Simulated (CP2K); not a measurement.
# Si2F6 (hexafluorodisilane): a first try and a second

Wanted: the energy of Si2F6 (hexafluorodisilane), GFN0-xTB.

The calculation is run with CP2K 2026.2.

1 further run of the same task is left out (set aside as unsound or not needed).

## Step 1: Starting point

Si2F6 has 8 atoms, charge 0, and is taken as a singlet. As SMILES, `F[Si](F)(F)[Si](F)(F)F`. The coordinates come from a GFN2-xTB relaxation.

Bond lengths: F1–Si2 1.583 Å, Si2–F3 1.583 Å, Si2–F4 1.583 Å, Si2–Si5 2.247 Å, Si5–F6 1.583 Å, Si5–F7 1.583 Å, Si5–F8 1.583 Å. Some angles: F1–Si2–F3 104.3°, F1–Si2–F4 104.3°, F1–Si2–Si5 114.1°, F3–Si2–F4 104.3°, F3–Si2–Si5 114.3°, F4–Si2–Si5 114.3°, Si2–Si5–F6 114.4°, Si2–Si5–F7 114.3°, Si2–Si5–F8 114.2°, F6–Si5–F7 104.1°.

## Step 2: Try one

The input, gas.inp:

```
&GLOBAL
  PROJECT gas
  RUN_TYPE ENERGY
  PRINT_LEVEL MEDIUM
&END GLOBAL
&FORCE_EVAL
  METHOD Quickstep
  &DFT
    &QS
      METHOD XTB
      EPS_DEFAULT 1.0E-10
      &XTB
        GFN_TYPE 0
        CHECK_ATOMIC_CHARGES F
      &END XTB
    &END QS
    &POISSON
      PERIODIC NONE
      POISSON_SOLVE ANALYTIC
    &END POISSON
    &SCF
      SCF_GUESS ATOMIC
      EPS_SCF 1.0E-06
      MAX_SCF 150
      ADDED_MOS 4
      &DIAGONALIZATION
        ALGORITHM STANDARD
      &END DIAGONALIZATION
      &MIXING
        METHOD DIRECT_P_MIXING
        ALPHA 0.4
      &END MIXING
    &END SCF
    &PRINT
      &MOMENTS
        PERIODIC F
        REFERENCE COM
        MAX_MOMENT 1
      &END MOMENTS
      &MO ON
        ENERGIES T
        OCCUPATION_NUMBERS T
        NDIGITS 6
        &EACH
          QS_SCF 0
        &END EACH
        ADD_LAST NUMERIC
      &END MO
      &HIRSHFELD OFF
      &END HIRSHFELD
    &END PRINT
  &END DFT
  &SUBSYS
    &CELL
      ABC 12.4 11.7 10.5
      PERIODIC NONE
    &END CELL
    &COORD
      F      0.415410    -1.859760     1.261840
      Si     0.761450    -0.818010     0.121260
      F      0.973730    -1.707800    -1.170260
      F      2.213500    -0.306000     0.487150
      Si    -0.760590     0.816990    -0.122720
      F     -0.990170     1.694450     1.174530
      F     -0.404770     1.874880    -1.245030
      F     -2.208560     0.305260    -0.506780
    &END COORD
    &TOPOLOGY
      &CENTER_COORDINATES
      &END CENTER_COORDINATES
    &END TOPOLOGY
  &END SUBSYS
&END FORCE_EVAL
```

Started as:

```console
$ OMP_NUM_THREADS=1 cp2k.psmp gas.inp > gas.out
```

The log of the run:

```text
Possible matches for unknown keyword

 POISSON_SOLVE

   keyword POISSON_SOLVER in section %__ROOT__%FORCE_EVAL%DFT%POISSON score:  109
   keyword POISSON_SOLVER in section %__ROOT__%FORCE_EVAL%MM%POISSON score:  109
   keyword POISSON_SOLVER in section %__ROOT__%FORCE_EVAL%QMMM%PERIODIC%POISSON score:  109
   keyword POISSON in section %__ROOT__%FORCE_EVAL%DFT%POISSON score:  104
   keyword POISSON in section %__ROOT__%FORCE_EVAL%MM%POISSON score:  104

 *******************************************************************************
 *   ___                                                                       *
 *  /   \                                                                      *
 * [ABORT]                                                                     *
 *  \___/        found an unknown keyword POISSON_SOLVE in section POISSON     *
 *    |                                                                        *
 *  O/|                                                                        *
 * /| |                                                                        *
 * / \                                               input/input_parsing.F:253 *
 *******************************************************************************

 ===== Routine Calling Stack =====

            5 section_vals_parse
            4 section_vals_parse
            3 section_vals_parse
            2 section_vals_parse
            1 read_input

Program received signal SIGABRT: Process abort signal.

Backtrace for this error:
#0  0x4e86fba6f96f in ???
#1  0x4e871c324cac in __pthread_kill_implementation
#2  0x4e871c2cbfb7 in raise
#3  0x4e871c2b5d37 in abort
#4  0x4e86fc142d83 in ???
#5  0x4e86fc144297 in ???
#6  0x4e86fc2b42b7 in ???
#7  0x4e86fc2b38f7 in ???
#8  0x4e86fc2b38f7 in ???
#9  0x4e86fc2b38f7 in ???
#10  0x4e86fbb89807 in ???
#11  0x4e86fc3f4e8b in ???
#12  0x4e86fc3f9d0b in ???
#13  0x4e86fbb10db3 in ???
#14  0x4e86fbb0ef13 in ???
#15  0x4e871c2b6573 in __libc_start_call_main
#16  0x4e871c2b6657 in __libc_start_main_impl
#17  0x4e86fbb0f06f in ???
#18  0xffffffffffffffff in ???
```

It took 0.24 s on 1 thread of Arm Neoverse V2, shared host.

## Step 3: Reading the log

The input was rejected.

The telling line is `\___/        found an unknown keyword POISSON_SOLVE in section POISSON`. The fault: the input text is malformed or holds a word that the program doesn't know.

## Step 4: Try two

The input, mol.inp:

```
&FORCE_EVAL
  METHOD QS
  &DFT
    ! Quickstep
    &QS
      METHOD XTB
      EPS_DEFAULT 1.0E-10
      &XTB
        GFN_TYPE 0
        CHECK_ATOMIC_CHARGES F
      &END XTB
    &END QS
    &POISSON
      PERIODIC NONE
      POISSON_SOLVER ANALYTIC
    &END POISSON
    ! self-consistent field
    &SCF
      SCF_GUESS ATOMIC
      EPS_SCF 1.0E-06
      MAX_SCF 150
      ADDED_MOS 4
      &DIAGONALIZATION
        ALGORITHM STANDARD
      &END DIAGONALIZATION
      &MIXING
        METHOD DIRECT_P_MIXING
        ALPHA 0.4
      &END MIXING
    &END SCF
    &PRINT
      &MOMENTS
        PERIODIC F
        REFERENCE COM
        MAX_MOMENT 1
      &END MOMENTS
      &MO ON
        ENERGIES T
        OCCUPATION_NUMBERS T
        NDIGITS 6
        &EACH
          QS_SCF 0
        &END EACH
        ADD_LAST NUMERIC
      &END MO
      &HIRSHFELD OFF
      &END HIRSHFELD
    &END PRINT
  &END DFT
  ! atoms, cell and kinds
  &SUBSYS
    ! vacuum box
    &CELL
      ABC 12.4 11.7 10.5
      PERIODIC NONE
    &END CELL
    &COORD
      F      0.415410    -1.859760     1.261840
      Si     0.761450    -0.818010     0.121260
      F      0.973730    -1.707800    -1.170260
      F      2.213500    -0.306000     0.487150
      Si    -0.760590     0.816990    -0.122720
      F     -0.990170     1.694450     1.174530
      F     -0.404770     1.874880    -1.245030
      F     -2.208560     0.305260    -0.506780
    &END COORD
    &TOPOLOGY
      &CENTER_COORDINATES
      &END CENTER_COORDINATES
    &END TOPOLOGY
  &END SUBSYS
&END FORCE_EVAL

&GLOBAL
  PROJECT_NAME mol
  RUN_TYPE ENERGY
  PRINT_LEVEL MEDIUM
&END GLOBAL
```

Started as:

```console
$ OMP_NUM_THREADS=1 cp2k.psmp mol.inp > mol.out
```

The log of the run:

```text
CP2K| version string:                                       CP2K version 2026.2
[...]
 GLOBAL| Method name                                                        CP2K
[...]
 GLOBAL| Run type                                                         ENERGY
[...]
                             - Atoms:                                          8
[...]
                             - Spherical basis functions:                     42
[...]
 Number of electrons:                                                         50
[...]
 TB_DIPOLE| Moment [Debye]          0.01195992      -0.01073921      -0.01353802
 TB_DIPOLE| Derivative [a.u.]       0.00000000       0.00000000       0.00000000
[...]
 ENERGY| Total FORCE_EVAL ( QS ) energy [hartree]            -26.925977955513382
[...]
```

Wall time 0.2 s (1 thread of Arm Neoverse V2, shared host).

## Step 5: What came out

At GFN0-xTB:

| quantity | value |
| --- | --- |
| total energy | -26.92598 Eh |
| dipole moment (from atomic charges alone) | 0.02 D |
| HOMO energy | -10.96 eV |
| LUMO energy | -6.43 eV |
| HOMO–LUMO gap | 4.53 eV |
| dispersion energy | -6.28 kJ/mol |
